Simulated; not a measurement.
Born–Oppenheimer molecular dynamics of a periodic cell of 39 atoms, Ba$_{8}$Na$_{3}$Os$_{4}$O$_{24}$ (host Ba2NaOsO6, host structure Fm-3m, one Na atom removed), cell charge -1. It goes on from the last frame of an earlier run, with new velocities.

The calculation used DFT PBE, scalar-relativistic, plane waves, PAW. Settings: cutoff 420 eV, k mesh 1x1x1, fermi-dirac smearing 0.05 eV, no spin polarisation.

```json
{
  "ensemble": "NVE (velocity Verlet)",
  "time step": "1 fs",
  "steps asked": "400",
  "starting velocities drawn for": "2400 K",
  "seed": "452378"
}
```

First frame:

```xyz
39
Lattice="8.3699 0.0000 0.0000 0.0000 8.3699 0.0000 0.0000 0.0000 8.3699" Properties=species:S:1:pos:R:3
Na 4.398 4.130 4.137
Ba 2.105 1.708 2.130
Ba 5.921 6.541 6.642
Os 0.123 -0.040 0.058
O 1.907 4.497 4.034
O 3.905 1.796 4.518
O 6.611 3.999 3.622
O 4.511 6.584 3.616
O 3.670 3.681 1.786
O 4.655 4.551 6.722
Na -0.364 0.126 4.054
Ba 6.345 6.569 2.213
Ba 2.358 1.749 6.293
Os 4.100 4.254 0.092
O 5.974 0.073 4.268
O -0.226 6.372 4.478
O 2.188 -0.163 4.177
O 0.380 2.403 4.624
O -0.068 0.090 1.972
O 0.045 -0.268 6.647
Na -0.024 4.373 0.036
Ba 6.373 2.209 6.385
Ba 2.440 6.524 1.981
Os 4.067 -0.106 4.311
O 6.146 3.694 0.270
O -0.046 1.865 0.369
O 2.454 4.687 -0.441
O 0.319 6.556 0.156
O -0.341 4.379 5.844
O 0.280 4.145 2.353
Ba 1.822 6.246 5.906
Ba 6.053 1.895 1.689
Os 0.114 4.225 4.053
O 1.937 -0.074 -0.152
O 4.556 6.011 0.643
O 6.470 -0.157 0.052
O 4.105 2.233 -0.440
O 3.950 -0.087 6.003
O 3.966 0.476 2.380
```

Task: What does the run give?

Result: The run went to its last step.

| Property | Result |
| --- | --- |
| steps done | 400 |
| time covered | 400 fs |
| mean temperature over the second half | 2226 K |
| spread of the potential energy over the second half | 21.0 meV per atom |
| mean potential energy of the second half above the start | 22.0 meV per atom |

The conserved energy stayed within 0.2 meV per atom of its start (net change 0.069 meV per atom), so the integration is sound. A run of 0.4 ps of so small a system gives no equilibrium averages. Limits of this set-up: coarse k mesh, charged cell in a uniform background, uncorrected.

Task: What happens to the structure?

Result: Mean squared displacements from the first frame to the last, about the centre of mass: Na 0.17 Å², Ba 0.30 Å², Os 0.11 Å², O 0.72 Å². This is one draw of velocities; another would differ in detail.

Task: How do temperature and energy run in time?

Result: 
```csv
time (fs),T (K),potential energy less start (eV),conserved less start (meV/atom)
0.0,2400,0.000,0.00
13.0,2490,-0.438,0.10
26.0,2353,0.233,0.07
39.0,2272,0.632,0.08
52.0,2528,-0.628,0.08
65.0,2371,0.144,0.09
78.0,2129,1.336,0.10
91.0,2221,0.882,0.02
104.0,1935,2.283,0.03
117.0,1458,4.636,0.19
130.0,2040,1.769,0.05
143.0,2737,-1.655,0.00
156.0,2552,-0.739,0.13
169.0,2297,0.509,0.12
182.0,2310,0.445,0.11
195.0,2357,0.209,0.00
208.0,2171,1.126,0.07
221.0,2261,0.686,0.11
234.0,2276,0.615,0.10
247.0,2349,0.255,0.05
260.0,2193,1.017,0.08
273.0,1770,3.100,0.14
286.0,2009,1.920,0.00
299.0,2203,0.968,0.04
312.0,2215,0.912,0.08
325.0,2386,0.073,0.06
338.0,2320,0.399,0.14
351.0,2341,0.293,0.11
364.0,2434,-0.163,0.06
377.0,2285,0.569,0.07
390.0,2168,1.139,0.05
```

Run time: 21 min on 2 threads of Arm Neoverse V2, on a shared host, peak memory 0.8 GiB.
